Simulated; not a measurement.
# Mg started in the widest void in zincblende ZnS, 65 atoms, charge +2, part 2 of 2

PAW.

## 5. Single point with HSE06

File in.yaml:

```yaml
crystal:
  lattice:
    - [10.712536, 0.000000, 0.000000]
    - [0.000000, 10.712536, 0.000000]
    - [0.000000, 0.000000, 10.712536]
  atoms:
    - { symbol: Zn, position: [0.999034, 0.998629, 0.000180] }
    - { symbol: Zn, position: [0.002168, 0.001766, 0.498801] }
    - { symbol: Zn, position: [0.002198, 0.499269, 0.001320] }
    - { symbol: Zn, position: [0.003493, 0.500928, 0.496157] }
    - { symbol: Zn, position: [0.499671, 0.001790, 0.001317] }
    - { symbol: Zn, position: [0.501328, 0.003092, 0.496154] }
    - { symbol: Zn, position: [0.490200, 0.489760, 0.032939] }
    - { symbol: Zn, position: [0.499954, 0.499553, 0.495507] }
    - { symbol: Zn, position: [0.244839, 0.244438, 0.997077] }
    - { symbol: Zn, position: [0.252878, 0.252478, 0.502506] }
    - { symbol: Zn, position: [0.244652, 0.760338, 0.010366] }
    - { symbol: Zn, position: [0.244839, 0.747047, 0.494465] }
    - { symbol: Zn, position: [0.760750, 0.244238, 0.010376] }
    - { symbol: Zn, position: [0.747449, 0.244437, 0.494466] }
    - { symbol: Zn, position: [0.750292, 0.749889, 0.999920] }
    - { symbol: Zn, position: [0.760750, 0.760348, 0.494265] }
    - { symbol: Zn, position: [0.249174, 0.001765, 0.251793] }
    - { symbol: Zn, position: [0.246531, 0.003089, 0.750959] }
    - { symbol: Zn, position: [0.246530, 0.500930, 0.253117] }
    - { symbol: Zn, position: [0.245887, 0.499559, 0.749589] }
    - { symbol: Zn, position: [0.750553, 0.998631, 0.248659] }
    - { symbol: Zn, position: [0.751694, 0.001793, 0.749301] }
    - { symbol: Zn, position: [0.751692, 0.499272, 0.251821] }
    - { symbol: Zn, position: [0.783324, 0.489784, 0.739817] }
    - { symbol: Zn, position: [0.002168, 0.248773, 0.251795] }
    - { symbol: Zn, position: [0.003493, 0.246128, 0.750956] }
    - { symbol: Zn, position: [0.999034, 0.750152, 0.248657] }
    - { symbol: Zn, position: [0.002198, 0.751292, 0.749298] }
    - { symbol: Zn, position: [0.501329, 0.246127, 0.253119] }
    - { symbol: Zn, position: [0.499957, 0.245479, 0.749583] }
    - { symbol: Zn, position: [0.499672, 0.751289, 0.251819] }
    - { symbol: Zn, position: [0.490216, 0.782916, 0.739776] }
    - { symbol: S, position: [0.122813, 0.122411, 0.124890] }
    - { symbol: S, position: [0.126505, 0.126101, 0.623514] }
    - { symbol: S, position: [0.124930, 0.625005, 0.125201] }
    - { symbol: S, position: [0.124071, 0.624555, 0.624501] }
    - { symbol: S, position: [0.625404, 0.124525, 0.125201] }
    - { symbol: S, position: [0.624958, 0.123666, 0.624501] }
    - { symbol: S, position: [0.624772, 0.624369, 0.125256] }
    - { symbol: S, position: [0.629666, 0.629266, 0.617897] }
    - { symbol: S, position: [0.363890, 0.363488, 0.133003] }
    - { symbol: S, position: [0.379353, 0.378951, 0.628980] }
    - { symbol: S, position: [0.377087, 0.877930, 0.127958] }
    - { symbol: S, position: [0.363890, 0.882974, 0.613516] }
    - { symbol: S, position: [0.878333, 0.376685, 0.127959] }
    - { symbol: S, position: [0.883373, 0.363489, 0.613518] }
    - { symbol: S, position: [0.873178, 0.872778, 0.122806] }
    - { symbol: S, position: [0.878333, 0.877931, 0.626714] }
    - { symbol: S, position: [0.373885, 0.126102, 0.376130] }
    - { symbol: S, position: [0.374875, 0.123668, 0.874585] }
    - { symbol: S, position: [0.374875, 0.624556, 0.373696] }
    - { symbol: S, position: [0.368277, 0.629261, 0.879292] }
    - { symbol: S, position: [0.875263, 0.122412, 0.372440] }
    - { symbol: S, position: [0.875578, 0.124526, 0.875032] }
    - { symbol: S, position: [0.875578, 0.625003, 0.374554] }
    - { symbol: S, position: [0.875635, 0.624373, 0.874402] }
    - { symbol: S, position: [0.126504, 0.373486, 0.376130] }
    - { symbol: S, position: [0.124070, 0.374472, 0.874583] }
    - { symbol: S, position: [0.122813, 0.874862, 0.372440] }
    - { symbol: S, position: [0.124930, 0.875173, 0.875033] }
    - { symbol: S, position: [0.624957, 0.374473, 0.373696] }
    - { symbol: S, position: [0.629666, 0.367871, 0.879294] }
    - { symbol: S, position: [0.625404, 0.875174, 0.374554] }
    - { symbol: S, position: [0.624774, 0.875228, 0.874399] }
    - { symbol: Mg, position: [0.561823, 0.561425, 0.811451] }
  symmetry: { detect: false }
kpoints:
  mp_grid: { grid: [1, 1, 1], shift: [0.25, 0.25, 0.25] }
hamiltonian:
  xc: hse06
total_charge: 2
scf:
  occupations: { method: fermi_dirac, width: 0.01 }
output:
  forces: true
  eigenvalues: true
  populations: true
  charged_corrections: { epsilon: 8.3 }
  eigenstates: { kpoints: [[0.25, 0.25, 0.25]], e_range: [-6.0, 6.0], localisation: true }
```

Launch:

```
$ dft run in.yaml --threads 8 --pin off --max-ram 118750MiB --runs-dir r --events-out ev --progress --plain --backend cuda --devices 0, --max-vram 170GiB
```

The log of this run was not kept. Its report gave:

| item | value |
| --- | --- |
| plane waves | 23871 |
| k points | 1 |
| bands | 357 |
| electrons | 584 |
| SCF iterations | 24 |
| outer exchange loops | 3 |
| free energy (eV) | -137085.8186 |
| E at zero smearing (eV) | -137085.8186 |
| Fermi energy (eV) | 7.444 |
| largest force (eV/Å) | 0.308 on atom 52 |
| monopole term (eV) | 0.919 |

It took 23 s on 1 × NVIDIA GB200 with 8 threads of Arm Neoverse-V2, shared host; peak host memory 4.1 GiB.

Top filled level 5.388 eV, lowest empty level 9.494 eV: 4.11 eV apart at the single k point (¼, ¼, ¼).

Frontier states and how far they spread:

| level (eV) | spin | filling | atoms sharing it | main element | its share | largest atom |
| --- | --- | --- | --- | --- | --- | --- |
| -0.40 | both | 2.00 | 36.9 | S | 0.77 | – |
| -0.40 | both | 2.00 | 36.9 | S | 0.77 | – |
| -0.34 | both | 2.00 | 41.3 | S | 0.77 | – |
| 0.00 | both | 2.00 | 46.0 | S | 0.78 | – |
| 0.00 | both | 2.00 | 46.0 | S | 0.78 | – |
| 4.11 | both | 0.00 | 24.6 | S | 0.45 | Mg65 (0.14) |
| 4.62 | both | 0.00 | 38.8 | Zn | 0.49 | – |
| 4.67 | both | 0.00 | 24.4 | Zn | 0.52 | Zn24 (0.11) |

## 6. Results

What follows sums up all 2 parts.

```
                   level         time  top filled to lowest empty (eV)
      PBEsol, relaxation  3.6 s (GPU)                             2.99
                   HSE06   22 s (GPU)                             4.33
HSE06, at the band's top   23 s (GPU)                             4.11
```

| quantity | value |
| --- | --- |
| relaxation | 4 recorded steps, 1.24 eV gained |
| largest shift | 0.21 Å (Zn30) |
| barrier forwards, backwards | 0.83, 0.75 eV |
| jump | Mg by 2.32 Å |
| band iterations | 6 |
| top less start by HSE06 | 0.94 eV |

**What this shows.** Relaxation gains 1.24 eV, with shifts up to 0.21 Å (Zn30). The PBEsol barrier is 0.83 eV forwards and 0.75 eV back, about 32 times kT at 300 K, without charge corrections. The cell's size and k points aren't converged for it. The program's check left the order of the top open. On the same two geometries HSE06 gives 0.94 eV. At the same k points, PBEsol gives a spacing 1.34 eV smaller than the 4.33 eV of HSE06. In a defect cell this spacing can involve defect levels, so it need not be the gap.
